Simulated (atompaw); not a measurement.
# A PAW (atompaw) potential for P, from input to tests

Task: generate the file, and judge it by its logarithmic derivatives, its ghosts and its cutoff.

The numbers are computed with atompaw 4.2.0.5 (PBE, scalar-relativistic, spin-unpolarised reference atom).

### 1 The design

Typed settings, in words:

| Item | Value |
| --- | --- |
| element | phosphorus (P, Z = 15) |
| type | PAW |
| frozen core | [Ne] |
| valence charge | 5 |
| reference configuration | 3s2 3p3 |
| partial waves | 3s (bound): rc 1.30 bohr; 3s channel at -0.45 Ry: rc 1.30 bohr; 3p (bound): rc 1.95 bohr; 3p channel at 0.6 Ry: rc 1.95 bohr; 3d channel at 0.15 Ry: rc 1.95 bohr |
| local potential | troulliermartins scheme with l = 3 at 0.5 Ry, radius 1.65 bohr |
| core correction | smooth core density matched at 1.20 bohr |
| augmentation charge | sinc compensation charge, radius 1.50 bohr; PAW radius 1.95 bohr; waves and projectors: custom rrkj vanderbiltortho |

The outer shells as boxes (Hund's rule for the drawing; the calculation is spin-unpolarised):

```
[Ne] core
3s [↑↓]
3p [↑ ][↑ ][↑ ]
```

### 2 The generation run

P.input

```
P 15
GGA-PBE scalarrelativistic loggrid 1500 logderivrange -3 5 201
3 3 0 0 0 0
3 1 3
0 0 0
c
c
v
c
v
2
1.95 1.50 1.65 1.20
y
-0.45
n
y
0.6
n
y
0.15
n
custom rrkj vanderbiltortho sinc
3 0.5 troulliermartins
1.30
1.30
1.95
1.95
1.95
PWSCFOUT
UPFDX 0.0125d0 UPFXMIN -7.d0 UPFZMESH 15.d0
END
```

Launch:

```console
$ atompaw < P.input > P.log
```

What the program wrote to the file P (summary file):

```text
 Completed calculations for P (AE)

 Exchange-correlation type: GGA, Perdew-Burke-Ernzerhof

 Radial integration grid is logarithmic 
 r0 =   5.3031253E-04 h =   7.9546880E-03   n =      1500 rmax =   8.0000000E+01

 Scalar relativistic calculation

 AEatom converged in  32 iterations
   nz     =  15.00
   delta  =       8.970348567620E-17

 All Electron Orbital energies:         
  n  l      occupancy      energy
  1  0      2.0000000E+00 -1.5318380E+02
  2  0      2.0000000E+00 -1.2788127E+01
  3  0      2.0000000E+00 -1.0267284E+00
  2  1      6.0000000E+00 -9.1500967E+00
  3  1      3.0000000E+00 -4.0474358E-01

 Total energy
   Total                    :     -683.80432759913162

 ---
 Completed calculations for P (SC)

 Exchange-correlation type: GGA, Perdew-Burke-Ernzerhof

 Radial integration grid is logarithmic 
 r0 =   5.3031253E-04 h =   7.9546880E-03   n =      1500 rmax =   8.0000000E+01

 Scalar relativistic calculation

 SCatom converged in   1 iterations
   nz     =  15.00
   delta  =       4.189078590474E-17

 Valence Electron Orbital energies:         
  n  l      occupancy      energy
   3  0      2.0000000E+00 -1.0267284E+00
   3  1      3.0000000E+00 -4.0474358E-01

 Total energy
   Total                    :     -683.80432760087933
   Valence                  :      -55.14064072563057

 PAW parameters: 
       lmax =            2
         rc =    1.9637946544945331     
        irc =         1034
   rc_shape =    1.5102767012112630     
    rc_vloc =    1.6616001824449453     
    rc_core =    1.2086137106351933     
   Vloc: Norm-conserving Troullier-Martins with l= 3;e=   5.0000E-01
   Projector type: RRKJ pseudization + Vanderbilt ortho.
   Sinc^2 compensation charge shape zeroed at   1.5103E+00

 Number of basis functions     5
 No.   n  nodes  l      Energy         Cp coeff         Occ
  1    3    2    0   -0.1026728E+01  0.2620381E+04  0.2000000E+01
  2  999    3    0   -0.4500000E+00  0.6661497E+03  0.0000000E+00
  3    3    1    1   -0.4047436E+00  0.2249248E+03  0.3000000E+01
  4  999    2    1    0.6000000E+00  0.3431787E+02  0.0000000E+00
  5  999    0    2    0.1500000E+00 -0.1710404E+02  0.0000000E+00

 Eigenvalues of overlap operator (in the basis of projectors):
    1        3.80165871E-01
    2        1.25639079E+00
    3        5.95644404E+01
    4        2.06310389E+02
    5        2.93611116E+04

 Orbital leakage outside PAW augmentation regions
   orb  is_core?  %out_of_sphere
   1 0    T          -0.00
   2 0    T           0.01
   3 0    F          40.55
   2 1    T           0.02
   3 1    F          60.07

 Summary of PAW energies
   Total valence energy     :    -55.14065677945037
   Smooth energy            :     13.83436728414509
   One center               :    -68.97502406359546
   Smooth kinetic           :      5.02777236060981
   Vloc energy              :     -0.25062520260813
   Smooth exch-corr         :     -4.50059887484139
   One-center xc            :    -41.48406799827094
```

It took 1.5 s on 1 thread of AMD EPYC 9R45, shared host.

All-electron and pseudo partial waves u(r) = r·R(r), from the program's wave files:

```csv
r (bohr),3p AE,3p PS
0.075,-0.0878,0.0042
0.150,-0.2076,0.0167
0.225,-0.2796,0.0371
0.300,-0.2961,0.0647
0.375,-0.2680,0.0988
0.450,-0.2097,0.1382
0.525,-0.1332,0.1819
0.600,-0.0476,0.2285
0.675,0.0407,0.2768
0.750,0.1274,0.3256
0.825,0.2096,0.3737
0.900,0.2857,0.4200
0.975,0.3547,0.4637
1.050,0.4164,0.5039
1.125,0.4708,0.5401
1.200,0.5183,0.5721
1.275,0.5587,0.5996
1.350,0.5925,0.6226
1.425,0.6201,0.6413
1.500,0.6418,0.6560
1.575,0.6581,0.6670
1.650,0.6696,0.6745
1.725,0.6768,0.6791
1.800,0.6801,0.6809
1.875,0.6800,0.6801
1.950,0.6770,0.6770
```

### 3 Logarithmic derivatives

Taken from the files of the generation run. The phase is arctan(r·u′/u) with u = r·R, unwrapped, with energies in Ry. A pole is an energy at which the radial function vanishes at the test radius. The pseudo phase is shifted by a multiple of π to meet the all-electron one at the reference energy. Levels narrower than the energy grid can be missing from the poles. The last column is the largest difference on the grid between −1 and +1 Ry.

```tsv
channel	radius (bohr)	reference (Ry)	poles AE	poles PS	window around the reference with phases within 0.05 rad (Ry)	largest difference near zero (rad)
s	1.96	-1.03	1.34	1.35	the whole range	0.000
p	1.96	-0.40	2.41	2.41	the whole range	0.000
d	1.96	0.15	3.36	3.74	below 4.0	0.011
```

Phases (rad) along the scan:

```csv
E (Ry),d AE,d PS,s AE,s PS
-3.00,1.284,1.285,1.091,1.091
-2.52,1.260,1.261,0.967,0.967
-2.04,1.229,1.231,0.729,0.729
-1.56,1.188,1.190,0.204,0.204
-1.08,1.130,1.132,-0.596,-0.596
-0.60,1.041,1.042,-1.088,-1.088
-0.12,0.889,0.889,-1.315,-1.315
0.36,0.583,0.583,-1.436,-1.436
0.84,-0.057,-0.046,-1.513,-1.513
1.32,-0.792,-0.767,-1.568,-1.568
1.80,-1.180,-1.152,-1.612,-1.612
2.28,-1.369,-1.339,-1.650,-1.649
2.76,-1.479,-1.447,-1.686,-1.685
3.24,-1.555,-1.517,-1.722,-1.720
3.72,-1.614,-1.569,-1.761,-1.758
4.20,-1.667,-1.611,-1.806,-1.802
4.68,-1.720,-1.648,-1.864,-1.856
```

### 4 Cutoff and ghost test in a Bessel basis

This step uses the generator's waves and projectors in a separate script. Basis: spherical Bessel functions vanishing at 20 bohr, q² up to the cutoff; potential fixed at the reference.

All-electron valence levels (Ry): 3s -1.0267, 3p -0.4047. The lowest levels of each channel (Ry) by cutoff; the last column sums, over occupied levels, occupation times the distance from the level at 400 Ry. A positive value at high cutoff is not a bound level.

```csv
cutoff (Ry),s #1,s #2,p #1,d #1,f #1,Σ f·Δε (mRy)
8,-1.0557,-0.0329,-0.3890,0.0639,0.1141,105.3
10,-1.0561,-0.0330,-0.3977,0.0638,0.1141,79.9
12,-1.0562,-0.0339,-0.4018,0.0637,0.1141,67.9
15,-1.0597,-0.0451,-0.4041,0.0636,0.1141,68.1
18,-1.4964,-0.9974,-0.4045,0.0635,0.1141,59.4
21,-2.4142,-1.0233,-0.4047,0.0635,0.1141,7.1
25,-3.0909,-1.0260,-0.4047,0.0635,0.1141,1.7
30,-3.6768,-1.0264,-0.4047,0.0635,0.1141,0.9
35,-3.9127,-1.0264,-0.4048,0.0635,0.1141,0.8
40,-3.9723,-1.0265,-0.4048,0.0635,0.1141,0.5
400,-4.0473,-1.0268,-0.4048,0.0635,0.1141,0.0
```

The sum stays within 10 mRy from 21 Ry and within 1 mRy from 30 Ry. The sum leaves out empty levels, which can need more. Ghost test: ghost state, bound below the all-electron valence or empty levels of the same l: s at -55.1 eV.

### 5 Summary of results

| quantity | value |
| --- | --- |
| cutoffs for 10 and 1 mRy, occupied levels | 21 Ry and 30 Ry |
| bound ghosts | s at -55.07 eV |
| largest phase difference near zero energy, channels read | 0.011 rad |
| lowest eigenvalue of the overlap (Bessel basis) | 0.617 (s) |
| share of valence orbitals outside the PAW sphere | 3s 41 %, 3p 60 % |
| UPF file | written |

In words: A bound ghost (s) makes it unfit for use: electrons can fall into a state that the atom doesn't have. It counts as soft on the atom at that tolerance, with 21 Ry needed at the looser tolerance. The slowest occupied level is 3s: taken alone it needs 25 Ry to come within 1 mRy, against 15 Ry for 3p. Near zero energy the phases of the channels with partial waves agree within 0.011 rad. All of this concerns the isolated atom, not yet a solid.
